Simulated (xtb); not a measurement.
# GFN2-xTB run of CH8BNO (SMILES C[NH2+][BH2-]O)

Aim: the vertical ionisation energy of CH8BNO at GFN2-xTB, from 2 runs. 

The results are computed with xtb 6.7.1.

18 further runs of the same task are left out: 18 set aside as unsound or not needed.

## (1) The system as given

The species is CH8BNO (12 atoms), meant as a singlet with charge 0. SMILES: `C[NH2+][BH2-]O`. Geometry: relaxed at GFN2-xTB. This is one conformer, not always the lowest.

Bond lengths: C1–N2 1.455 Å, N2–B3 1.756 Å, B3–O4 1.419 Å, C1–H5 1.088 Å, C1–H6 1.093 Å, C1–H7 1.088 Å, N2–H8 1.015 Å, N2–H9 1.016 Å, B3–H10 1.196 Å, B3–H11 1.187 Å, O4–H12 0.955 Å. Some angles: C1–N2–B3 116.2°, N2–B3–O4 103.2°, C1–N2–H8 111.7°, C1–N2–H9 111.3°, B3–N2–H8 102.4°, B3–N2–H9 106.2°, N2–C1–H5 108.8°, N2–C1–H6 112.4°, N2–C1–H7 108.9°, N2–B3–H10 103.1°.

## (2) Energy and forces at GFN2-xTB

The input, start.xyz:

```xyz
12
CH8BNO
C     -0.789570     1.348880    -0.253640
N     -0.462950     0.084230     0.388290
B      0.812490    -0.860130    -0.363260
O      0.834610    -2.047870     0.411950
H     -1.070760     1.155390    -1.286430
H     -1.605580     1.873010     0.251340
H      0.096390     1.980670    -0.257000
H     -1.247970    -0.559180     0.372540
H     -0.182470     0.222430     1.354520
H      1.763760    -0.139350    -0.286990
H      0.379490    -1.046270    -1.453150
H      1.472570    -2.011810     1.121830
```

The run is started by

```console
$ xtb start.xyz -c 0 --grad > out.txt 2> xtb.err
```

The log of the run:

```text
* xtb version 6.7.1
[...]
          :  # basis functions                  24          :
[...]
          :  # electrons                        26          :
[...]
          :  Hamiltonian                  GFN2-xTB          :
[...]
          :  net charge                          0          :
          :  unpaired electrons                  0          :
[...]
   *** convergence criteria satisfied after 12 iterations ***
[...]
         ::                     SUMMARY                     ::
         :::::::::::::::::::::::::::::::::::::::::::::::::::::
         :: total energy             -14.462368278471 Eh    ::
         :: gradient norm              0.000619080391 Eh/a0 ::
         :: HOMO-LUMO gap              9.006453705180 eV    ::
         ::.................................................::
         :: SCC energy               -14.606552721680 Eh    ::
         :: -> isotropic ES            0.074811211770 Eh    ::
         :: -> anisotropic ES          0.007944966543 Eh    ::
         :: -> anisotropic XC          0.005321385977 Eh    ::
         :: -> dispersion             -0.005290837070 Eh    ::
         :: repulsion energy           0.144184443208 Eh    ::
         :: add. restraining           0.000000000000 Eh    ::
         :: total charge              -0.000000000000 e     ::
         :::::::::::::::::::::::::::::::::::::::::::::::::::::
[...]
        13        2.0000           -0.3648330              -9.9276 (HOMO)
        14                         -0.0338519              -0.9212 (LUMO)
[...]
     #   Z          covCN         q      C6AA      α(0)
     1   6 C        3.681    -0.051    21.712     6.673
     2   7 N        3.366    -0.186    25.013     7.428
     3   5 B        3.385     0.297    16.888     6.850
     4   8 O        1.591    -0.551    24.057     6.619
     5   1 H        0.925     0.074     2.047     2.237
     6   1 H        0.924     0.045     2.381     2.413
     7   1 H        0.925     0.071     2.074     2.252
     8   1 H        0.860     0.196     1.126     1.662
     9   1 H        0.860     0.184     1.191     1.710
    10   1 H        0.929    -0.183     9.592     4.843
    11   1 H        0.932    -0.155     7.921     4.401
    12   1 H        0.806     0.258     0.863     1.459
[...]
     #   Z sym  total        # sym  WBO       # sym  WBO       # sym  WBO
 ---------------------------------------------------------------------------
     1   6 C    3.964 --     2 N    1.012     6 H    0.982     7 H    0.982
                             5 H    0.982
     2   7 N    3.481 --     1 C    1.012     9 H    0.950     8 H    0.946
                             3 B    0.525
     3   5 B    3.435 --     4 O    1.003    11 H    0.948    10 H    0.943
                             2 N    0.525
     4   8 O    1.983 --     3 B    1.003    12 H    0.919
     5   1 H    0.995 --     1 C    0.982
     6   1 H    0.998 --     1 C    0.982
     7   1 H    0.995 --     1 C    0.982
     8   1 H    0.962 --     2 N    0.946
     9   1 H    0.966 --     2 N    0.950
    10   1 H    0.967 --     3 B    0.943
[...]
molecular dipole:
                 x           y           z       tot (Debye)
 q only:       -0.976       1.319       0.743
   full:       -1.128       1.411       1.212       5.529
molecular quadrupole (traceless):
[...]
          | TOTAL ENERGY              -14.462368278471 Eh   |
          | GRADIENT NORM               0.000619080391 Eh/α |
          | HOMO-LUMO GAP               9.006453705180 eV   |
           -------------------------------------------------
[...]
```

Standard error:

```text
normal termination of xtb
```

It took 0.038 s on 1 thread of Intel Xeon Platinum 8259CL at 2.50GHz (Skylake/Cascade Lake), shared host.

## (3) The doublet cation at the same level

The input, coord:

```
$coord
     -1.492071056221      2.549013774985     -0.479310134250  c
     -0.874848709396      0.159171631477      0.733761756931  n
      1.535383578997     -1.625410131574     -0.686461912032  b
      1.577184320874     -3.869913438837      0.778472677040  o
     -2.023443145204      2.183370667131     -2.431000378502  h
     -3.034106471177      3.539475928685      0.474963764163  h
      0.182150701153      3.742923843263     -0.485659614029  h
     -2.358321511749     -1.056697054368      0.703998570468  h
     -0.344818325960      0.420331781901      2.559671830328  h
      3.333023349570     -0.263333335467     -0.542332500506  h
      0.717132167034     -1.977163752412     -2.746055518000  h
      2.782753999340     -3.801769914783      2.119951458389  h
$end
```

The run is started by

```console
$ xtb coord --gfn 2 -c 1 -u 1 --grad --json --parallel 1 > run.log 2> xtb.err
```

The log of the run, shortened:

```text
* xtb version 6.7.1
[...]
          :  # basis functions                  24          :
[...]
          :  # electrons                        25          :
[...]
          :  Hamiltonian                  GFN2-xTB          :
[...]
          :  net charge                          1          :
          :  unpaired electrons                  1          :
[...]
   *** convergence criteria satisfied after 14 iterations ***
[...]
         ::                     SUMMARY                     ::
         :::::::::::::::::::::::::::::::::::::::::::::::::::::
         :: total energy             -13.971423563470 Eh    ::
         :: gradient norm              0.067582923073 Eh/a0 ::
         :: HOMO-LUMO gap              9.188222531055 eV    ::
         ::.................................................::
         :: SCC energy               -14.115608006674 Eh    ::
         :: -> isotropic ES            0.130183551712 Eh    ::
         :: -> anisotropic ES         -0.006071899402 Eh    ::
         :: -> anisotropic XC          0.008531348898 Eh    ::
         :: -> dispersion             -0.003722111841 Eh    ::
         :: repulsion energy           0.144184443205 Eh    ::
         :: add. restraining           0.000000000000 Eh    ::
         :: total charge               1.000000000000 e     ::
         :::::::::::::::::::::::::::::::::::::::::::::::::::::
[...]
        13        1.1294           -0.6153258             -16.7439 (HOMO)
        14                         -0.2776649              -7.5556 (LUMO)
[...]
molecular dipole:
                 x           y           z       tot (Debye)
 q only:        0.207       0.071       0.266
   full:        0.117       0.015       0.634       1.640
molecular quadrupole (traceless):
[...]
          | TOTAL ENERGY              -13.971423563470 Eh   |
          | GRADIENT NORM               0.067582923073 Eh/α |
          | HOMO-LUMO GAP               9.188222531055 eV   |
           -------------------------------------------------
[...]
```

Standard error:

```text
normal termination of xtb
```

Run time: 0.038 s. Hardware: 1 thread of Intel Xeon Platinum 8259CL at 2.50GHz (Skylake/Cascade Lake), shared host.

## (4) Results

At GFN2-xTB:

```
                                          quantity          value
                      singlet CH8BNO: total energy   -14.46237 Eh
                     singlet CH8BNO: dipole moment         5.53 D
                       singlet CH8BNO: HOMO energy       -9.93 eV
                       singlet CH8BNO: LUMO energy       -0.92 eV
                     singlet CH8BNO: HOMO–LUMO gap        9.01 eV
                 singlet CH8BNO: dispersion energy  -13.89 kJ/mol
          singlet CH8BNO: largest force on an atom     0.018 eV/Å
    singlet CH8BNO: mean polarisability (D4 model)     48.5 bohr³
                      doublet cation: total energy   -13.97142 Eh
       doublet cation: HOMO energy (partly filled)      -16.74 eV
                       doublet cation: LUMO energy       -7.56 eV
                 doublet cation: dispersion energy   -9.77 kJ/mol
          doublet cation: largest force on an atom     2.263 eV/Å
    doublet cation: mean polarisability (D4 model)     41.6 bohr³
vertical ionisation energy (to the doublet cation)      13.359 eV
```

**Reading.** Removing an electron at fixed nuclei costs 13.36 eV (308 kcal/mol). No empirical shift is applied, and without it xTB methods put this difference several eV too high. Mulliken charges (singlet CH8BNO) run from -0.55 on O4 to +0.30 on B3. Mulliken charges (doublet cation) run from -0.39 on O4 to +0.35 on H12.
